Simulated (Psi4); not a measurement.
# wB97X-V/def2-SVP run of C2H3BFN (SMILES FB1C=NC1)

What is the vertical ionisation energy of C2H3BFN at wB97X-V/def2-SVP? 

The calculation is run with Psi4 1.11.

2 further runs of the same task are left out: 1 that didn't finish, 1 set aside as unsound or not needed. Runs told in other sessions of the task aren't counted.

## Step 1: The system as given

C2H3BFN: 8 atoms, total charge 0, spin state singlet. As SMILES, `FB1C=NC1`. Geometry: relaxed at PBE0-D4/def2-TZVP.

Bond lengths: F1–B2 1.312 Å, B2–C3 1.553 Å, C3–N4 1.291 Å, B2–C5 1.580 Å, N4–C5 1.510 Å, C3–H6 1.087 Å, C5–H7 1.093 Å, C5–H8 1.090 Å. Some angles: F1–B2–C3 135.6°, F1–B2–C5 135.3°, C3–B2–C5 86.1°, B2–C3–N4 90.7°, C3–N4–C5 99.2°, B2–C5–N4 82.2°, B2–C3–H6 145.8°, N4–C3–H6 122.6°, B2–C5–H7 120.5°, B2–C5–H8 118.9°.

## Step 2: A single-point energy at wB97X-V/def2-SVP

File run.py:

```python
import psi4

psi4.set_memory('2200 MB')
psi4.set_num_threads(1)
psi4.set_output_file('run.log', False)

m = psi4.geometry("""
0 1
F      0.213200    -1.007300     1.918400
B     -0.024100    -0.304800     0.836200
C      0.319000     1.128500     0.345800
N      0.303900     0.728600    -0.881200
C     -0.301700    -0.640600    -0.682300
H      0.656500     2.120900     0.633900
H      0.257100    -1.432700    -1.186200
H     -1.331600    -0.649700    -1.040300
symmetry c1
""")

options = {'reference': 'rks', 'puream': True, 'e_convergence': 1e-09, 'd_convergence': 1e-08, 'scf_type': 'pk', 'dft_radial_points': 99, 'dft_spherical_points': 590}
psi4.set_options(options)

e_tot = psi4.energy('wb97x-v/def2-SVP', molecule=m)
print('E =', round(e_tot, 9))
```

Launch:

```console
$ python run.py
```

run.log:

```text
[...]
  Running in c1 symmetry.
[...]
  Nuclear repulsion =  145.302480494240513
[...]
  Multiplicity = 1
[...]
  Nalpha       = 18
  Nbeta        = 18
[...]
    Number of basis functions: 85
[...]
   @RKS iter   1:  -257.07670242656428   -5.45453e-01   5.37358e-03 ADIIS/DIIS
[...]
   @RKS iter  13:  -257.18373060720006   -1.73372e-11   9.63460e-09 DIIS
[...]
    Orbital Energies [Eh]
    ---------------------
    Doubly Occupied:
       1A    -24.789675     2A    -14.446650     3A    -10.316226
       4A    -10.298918     5A     -6.928733     6A     -1.338618
       7A     -1.084463     8A     -0.813442     9A     -0.703254
      10A     -0.657079    11A     -0.628622    12A     -0.596296
      13A     -0.593883    14A     -0.552563    15A     -0.521664
      16A     -0.425472    17A     -0.422218    18A     -0.364069
[...]
  @RKS Final Energy:  -257.18373060720006
   => Energetics <=
    Nuclear Repulsion Energy =            145.3024804942405126
    One-Electron Energy =                -638.4038850262409142
    Two-Electron Energy =                 259.1417662446768873
    DFT Exchange-Correlation Energy =     -23.3681588929946500
    Empirical Dispersion Energy =           0.0000000000000000
    VV10 Nonlocal Energy =                  0.1440665731181208
    Total Energy =                       -257.1837306072000615
[...]
 Multipole Moments:
 ------------------------------------------------------------------------------------
     Multipole            Electronic (a.u.)      Nuclear  (a.u.)        Total (a.u.)
 ------------------------------------------------------------------------------------
 L = 1.  Multiply by 2.5417464519 to convert [e a0] to [Debye]
 Dipole X            :          0.4304549           -0.6714293           -0.2409744
 Dipole Y            :         -1.4134465            1.3570595           -0.0563870
 Dipole Z            :          4.6677927           -4.4530754            0.2147173
 Magnitude           :                                                    0.3276456
[...]
```

The script printed:

```text
E = -257.183730607
```

Run time: 4.1 min. Hardware: 1 thread of Intel Xeon Platinum 8259CL at 2.50GHz (Skylake/Cascade Lake), shared host; peak memory 1.3 GiB.

## Step 3: The doublet cation

File run_ase.py:

```python
import numpy as np
from ase.calculators.psi4 import Psi4
from ase import Atoms

atoms = Atoms(['F', 'B', 'C', 'N', 'C', 'H', 'H', 'H'], positions=[
    [0.213200, -1.007300, 1.918400],
    [-0.024100, -0.304800, 0.836200],
    [0.319000, 1.128500, 0.345800],
    [0.303900, 0.728600, -0.881200],
    [-0.301700, -0.640600, -0.682300],
    [0.656500, 2.120900, 0.633900],
    [0.257100, -1.432700, -1.186200],
    [-1.331600, -0.649700, -1.040300],
])
calc = Psi4(atoms=atoms, method='wb97x-v', basis='def2-SVP', memory='2200MB', num_threads=1, charge=1, multiplicity=2, label='calc', reference='uks')
calc.psi4.set_options({'puream': True, 'e_convergence': 1e-09, 'd_convergence': 1e-08, 'scf_type': 'pk', 'dft_radial_points': 99, 'dft_spherical_points': 590, 'maxiter': 100})
atoms.calc = calc

print(f'energy: {atoms.get_potential_energy():.6f} eV')
```

Launch:

```console
$ python run_ase.py
```

calc.dat:

```text
[...]
  Running in c1 symmetry.
[...]
  Nuclear repulsion =  145.302480494240513
[...]
  Multiplicity = 2
[...]
  Nalpha       = 18
  Nbeta        = 17
[...]
    Number of basis functions: 85
[...]
   @UKS iter   1:  -256.73475721754346   -2.03508e-01   4.77918e-03 ADIIS/DIIS
[...]
   @UKS iter  21:  -256.82004533282498   -1.33014e-11   7.96475e-09 DIIS
[...]
   @S^2 Observed:                7.604720327E-01
[...]
    Orbital Energies [Eh]
    ---------------------
    Alpha Occupied:
       1A    -25.014923     2A    -14.804271     3A    -10.615235
       4A    -10.567075     5A     -7.201166     6A     -1.559660
       7A     -1.402138     8A     -1.089656     9A     -0.996298
      10A     -0.911415    11A     -0.884289    12A     -0.842793
      13A     -0.840672    14A     -0.794827    15A     -0.789662
      16A     -0.714433    17A     -0.700288    18A     -0.683210
    Alpha Virtual:
      19A     -0.253309    20A     -0.119788    21A     -0.049336
      22A     -0.038394    23A     -0.008579    24A      0.006608
      25A      0.032263    26A      0.070053    27A      0.099931
[...]
  @UKS Final Energy:  -256.82004533282498
   => Energetics <=
    Nuclear Repulsion Energy =            145.3024804942405126
    One-Electron Energy =                -628.8050276553516369
    Two-Electron Energy =                 249.7255269536015874
    DFT Exchange-Correlation Energy =     -23.1845233495140377
    Empirical Dispersion Energy =           0.0000000000000000
    VV10 Nonlocal Energy =                  0.1414982241986081
    Total Energy =                       -256.8200453328249750
  UHF NO Occupations:
  HONO-2 :   16  A 1.9990176
  HONO-1 :   17  A 1.9962039
[...]
 Multipole Moments:
 ------------------------------------------------------------------------------------
     Multipole            Electronic (a.u.)      Nuclear  (a.u.)        Total (a.u.)
 ------------------------------------------------------------------------------------
 L = 1.  Multiply by 2.5417464519 to convert [e a0] to [Debye]
 Dipole X            :          0.4327160           -0.6714293           -0.2387133
 Dipole Y            :         -0.4933053            1.3570595            0.8637542
 Dipole Z            :          3.5484999           -4.4530754           -0.9045755
 Magnitude           :                                                    1.2733075
[...]
```

The script printed:

```text
energy: -6988.429392 eV
```

Wall time 6.1 min (1 thread of Intel Xeon Platinum 8259CL at 2.50GHz (Skylake/Cascade Lake), shared host); peak memory 1.3 GiB.

## Step 4: Results

At wB97X-V/def2-SVP:

| quantity | value |
| --- | --- |
| singlet C2H3BFN: total energy | -257.18373 Eh |
| singlet C2H3BFN: dipole moment | 0.83 D |
| singlet C2H3BFN: HOMO energy | -9.91 eV |
| singlet C2H3BFN: LUMO energy | 0.76 eV |
| singlet C2H3BFN: HOMO–LUMO gap | 10.67 eV |
| doublet cation: total energy | -256.82005 Eh |
| doublet cation: HOMO energy (highest over α and β) | -18.32 eV |
| doublet cation: LUMO energy (lowest over α and β) | -9.87 eV |
| doublet cation: ⟨S²⟩ | 0.760 |
| vertical ionisation energy (to the doublet cation) | 9.896 eV |

**Reading.** The vertical ionisation energy comes to 9.90 eV (955 kJ/mol). −ε(HOMO) before ionisation, 9.91 eV, is 0.01 eV above this ionisation energy.
